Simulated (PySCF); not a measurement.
# C6H4N2 (4-cyanopyridine) at 6 levels

Aim: a comparison of 6 runs (B3LYP/6-31G*, M06-2X/6-31G*, M06-L/6-31G*, PBE/6-31G*, PBE0/6-31G*, SVWN5/6-31G*) of C6H4N2 (4-cyanopyridine). Input form: a Python script.

The results are computed with PySCF 2.14.0.

1 further run of the same task is left out (set aside as unsound or not needed).

### Step 1. Starting point

C6H4N2 has 12 atoms, charge 0, and is taken as a singlet. As SMILES, `N#Cc1ccncc1`. The shape is that of a GFN2-xTB optimisation.

Bond lengths: N1–C2 1.145 Å, C2–C3 1.417 Å, C3–C4 1.396 Å, C4–C5 1.386 Å, C5–N6 1.322 Å, N6–C7 1.322 Å, C3–C8 1.395 Å, C7–C8 1.386 Å, C4–H9 1.079 Å, C5–H10 1.082 Å, C7–H11 1.082 Å, C8–H12 1.079 Å. Some angles: N1–C2–C3 179.7°, C2–C3–C4 120.4°, C2–C3–C8 120.6°, C4–C3–C8 119.0°, C3–C4–C5 117.8°, C4–C5–N6 123.5°, C5–N6–C7 118.5°, N6–C7–C8 123.5°, C3–C8–C7 117.8°, C3–C4–H9 120.7°.

### Step 2. The energy at B3LYP/6-31G(d) (spherical functions) (run 1)

The input, calc.py:

```python
# N#Cc1ccncc1
from pyscf import gto, dft

system = gto.Mole()
system.atom = '''
N        1.709540      -0.991400       2.777020
C        1.133560      -0.663330       1.842990
C        0.422950      -0.250030       0.688970
C        0.308730       1.105710       0.378260
C       -0.396460       1.449350      -0.763780
N       -0.961920       0.563740      -1.565850
C       -0.851780      -0.719190      -1.266450
C       -0.172260      -1.189220      -0.154220
H        0.757380       1.855800       1.010880
H       -0.516590       2.485180      -1.051970
H       -1.331390      -1.402090      -1.954870
H       -0.101750      -2.244520       0.059030
'''
system.verbose = 3
system.charge = 0
system.basis = '6-31g*'
system.max_memory = 1860
system.spin = 0
system.build()

calc0 = dft.RKS(system, xc='b3lyp')
calc0.conv_tol = 1e-10
calc0.grids.level = 5
calc0.kernel()
if not calc0.converged:
    calc0 = calc0.newton().run(calc0.mo_coeff, calc0.mo_occ)

e_tot = calc0.e_tot
print(f'total energy: {e_tot:.8f} hartree')
```

The run is started by

```console
$ OMP_NUM_THREADS=1 python calc.py
```

The log of the run:

```text
converged SCF energy = -340.514648328797
total energy: -340.51464833 hartree
```

Wall time 81 s (1 thread of Intel Xeon at 2.50GHz (Skylake/Cascade Lake), shared host); peak memory 0.68 GiB.

### Step 3. A single-point energy at M06-2X/6-31G(d) (spherical functions) (run 2)

The input, input.xyz:

```xyz
12

N      1.709540    -0.991400     2.777020
C      1.133560    -0.663330     1.842990
C      0.422950    -0.250030     0.688970
C      0.308730     1.105710     0.378260
C     -0.396460     1.449350    -0.763780
N     -0.961920     0.563740    -1.565850
C     -0.851780    -0.719190    -1.266450
C     -0.172260    -1.189220    -0.154220
H      0.757380     1.855800     1.010880
H     -0.516590     2.485180    -1.051970
H     -1.331390    -1.402090    -1.954870
H     -0.101750    -2.244520     0.059030
```

The input, calc.py:

```python
from pyscf import gto, dft

system = gto.Mole()
system.atom = 'input.xyz'
system.max_memory = 1860
system.basis = '6-31g*'
system.verbose = 3
system.charge = 0
system.spin = 0
system.build()

ks = dft.RKS(system, xc='m06-2x')
ks.conv_tol = 1e-10
ks.grids.level = 5
ks.kernel()
if not ks.converged:
    ks = ks.newton().run(ks.mo_coeff, ks.mo_occ)

etot = ks.e_tot
print('E = %.10f Eh' % etot)
```

The run is started by

```console
$ OMP_NUM_THREADS=1 python calc.py
```

The log of the run:

```text
converged SCF energy = -340.377680240139
E = -340.3776802401 Eh
```

Run time: 2.1 min. Hardware: 1 thread of Intel Xeon at 2.50GHz (Skylake/Cascade Lake), shared host; peak memory 0.75 GiB.

Runs 3 to 5 aren't shown in full; the table further down has their settings and results.

### Step 4. A single-point energy at SVWN5/6-31G(d) (spherical functions) (run 6)

The input, geometry.xyz:

```xyz
12

N      1.709540    -0.991400     2.777020
C      1.133560    -0.663330     1.842990
C      0.422950    -0.250030     0.688970
C      0.308730     1.105710     0.378260
C     -0.396460     1.449350    -0.763780
N     -0.961920     0.563740    -1.565850
C     -0.851780    -0.719190    -1.266450
C     -0.172260    -1.189220    -0.154220
H      0.757380     1.855800     1.010880
H     -0.516590     2.485180    -1.051970
H     -1.331390    -1.402090    -1.954870
H     -0.101750    -2.244520     0.059030
```

The input, run.py:

```python
from pyscf import gto, dft

mol = gto.M(
    atom='geometry.xyz',
    verbose=4,
    max_memory=1860,
    charge=0,
    basis='6-31g*',
)

mf = dft.RKS(mol, xc='svwn')
mf.grids.level = 5
mf.conv_tol = 1e-10
mf.kernel()
if not mf.converged:
    mf = mf.newton().run(mf.mo_coeff, mf.mo_occ)

etot = mf.e_tot
print('E = %.10f Eh' % etot)
```

The run is started by

```console
$ OMP_NUM_THREADS=1 python run.py
```

The log of the run:

```text
PySCF version 2.14.0

[... 88 lines left out ...]
converged SCF energy = -337.512225505575
E = -337.5122255056 Eh
```

Wall time 60 s (1 thread of Intel Xeon at 2.50GHz (Skylake/Cascade Lake), shared host); peak memory 0.48 GiB.

### Step 5. Overview of the runs

| run | level | energy (Eh) | dipole moment (D) | HOMO energy (eV) | LUMO energy (eV) | wall time |
| --- | --- | --- | --- | --- | --- | --- |
| 1 | B3LYP/6-31G* (spherical functions) | -340.514648 | 1.99 | -7.50 | -1.99 | 81 s |
| 2 | M06-2X/6-31G* (spherical functions) | -340.377680 | 1.94 | -9.32 | -1.00 | 2.1 min |
| 3 | M06-L/6-31G* (spherical functions) | -340.479170 | 2.06 | -6.58 | -2.64 | 2.2 min |
| 4 | PBE/6-31G* (spherical functions) | -340.096800 | 1.94 | -6.15 | -2.70 | 81 s |
| 5 | PBE0/6-31G* (spherical functions) | -340.118314 | 2.00 | -7.84 | -1.89 | 77 s |
| 6 | SVWN5/6-31G* (spherical functions) | -337.512226 | 1.95 | -6.23 | -2.92 | 60 s |

### Step 6. Summary of results

| quantity | value |
| --- | --- |
| run 6: total energy | -337.51223 Eh |
| run 6: dipole moment | 1.95 D |
| run 6: HOMO energy | -6.23 eV |
| run 6: LUMO energy | -2.92 eV |
| run 6: HOMO–LUMO gap | 3.31 eV |

What this shows: The dipole moment (its size) runs from 1.94 D (M06-2X/6-31G*) to 2.06 D (M06-L/6-31G*). The HOMO–LUMO gap runs from 3.31 eV (SVWN5/6-31G*) to 8.31 eV (M06-2X/6-31G*). Totals of different functionals can't be ranked against each other. All runs together took 9.3 min, the longest 2.2 min.
